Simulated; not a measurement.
# Si2H5NO: an energy map over angle H5–N1–Si2 and dihedral H5–N1–Si2–O3

A grid of calculations on H₅NOSi₂, SMILES N=[SiH]O[SiH3], to see where the energy is lowest and how it rises around there.

The runs use an electronic-structure code; RKS SPW92 (LDA)/def2-TZVP.

### Step 1. The system as given

9 atoms, charge 0, spin multiplicity 1.

Atoms are counted from 1 here; the program's logs count them from 0.

Bond lengths: N1–Si2 1.613 Å, N1–H5 1.027 Å, Si2–O3 1.654 Å, Si2–H6 1.498 Å, O3–Si4 1.701 Å, Si4–H7 1.500 Å, Si4–H8 1.501 Å, Si4–H9 1.501 Å. Angles: Si2–N1–H5 120.6°, N1–Si2–O3 118.2°, N1–Si2–H6 135.8°, O3–Si2–H6 106.0°, Si2–O3–Si4 130.4°, O3–Si4–H7 105.8°, O3–Si4–H8 110.2°, O3–Si4–H9 110.2°, H7–Si4–H8 110.0°, H7–Si4–H9 110.0°, H8–Si4–H9 110.5°.

As a file:

```
N    -1.7820    0.9516   -0.2396
Si   -0.3825    1.3357    0.4637
O     0.8441    0.2271    0.4219
Si    0.9011   -1.3284   -0.2646
H    -2.5675    1.6125   -0.2351
H     0.1573    2.5190    1.2064
H     2.2779   -1.8510    0.0195
H     0.6782   -1.2503   -1.7468
H    -0.1266   -2.2162    0.3746
```

This geometry comes from a loose relaxation at PBE in a small basis, which is not shown.

### Step 3. Plan of the scan

- angle H5–N1–Si2: 13 values from 82.0 to 172.0 °
- dihedral H5–N1–Si2–O3: 12 values from −180 to 150 °, periodic

Nothing else is relaxed (all other coordinates rigid). Energies count from the relaxed molecule at the same level. Points are written as (first, second).

(The set-up runs are not shown.)

### Step 4. The run at (127.0°, −180°)

input.yaml reads:

```yaml
crystal:
  periodic: [false, false, false]
  atoms:
    - { symbol: "N", position_ang: [-1.70708, 0.918144, -0.227066] }
    - { symbol: Si, position_ang: [-0.338758, 1.304507, 0.466115] }
    - { symbol: O, position_ang: [0.8652, 0.231349, 0.432791] }
    - { symbol: Si, position_ang: [0.869728, -1.286516, -0.25655] }
    - { symbol: H, position_ang: [-2.54776, 1.48985, -0.284658] }
    - { symbol: H, position_ang: [0.170133, 2.496449, 1.201257] }
    - { symbol: H, position_ang: [2.230111, -1.840528, 0.006125] }
    - { symbol: H, position_ang: [0.628569, -1.176297, -1.724588] }
    - { symbol: H, position_ang: [-0.171249, -2.138398, 0.388513] }
basis:
  gaussian: { orbitals: def2-TZVP }
hamiltonian:
  xc: lda
output:
  forces: true
```

The run is started by

```console
$ dft run input.yaml --threads 1 --pin off --max-ram 2560MiB --backend cpu --events-out ev --progress --plain --runs-dir out
```

The session goes on with these runs: all other points of the grid.

**Question.** What will these runs give? Wanted: lowest point; highest computed point; largest force on an atom.

**Answer**, as computed:

| quantity | value |
| --- | --- |
| lowest point | (127.0°, −180°), 0 kJ/mol |
| highest computed point | (82.0°, 90°), 119 kJ/mol above the lowest |
| largest force on an atom (eV/Å) | 0.00 at (127.0°, −180°) to 2.86 at (82.0°, −180°); 0.00 at the lowest point |
| time for the whole task | 7.6 min on 1 thread, shared host |

What this shows: The lowest computed point is at (127.0°, −180°), which is the relaxed molecule at the same level itself. A higher local minimum lies near (127.0°, 0°) (19 kJ/mol above the lowest at that grid point). The highest computed point, (82.0°, 90°), lies 119 kJ/mol above the lowest. On the interpolated surface the easiest way out of the lowest well to the well at (127.0°, 0°) passes a barrier of about 22 kJ/mol. Round the minimum the two coordinates are nearly uncoupled.

Hardware for the timed run behind this: one thread of Arm Neoverse V2. The machine was shared, and the program was a development build.
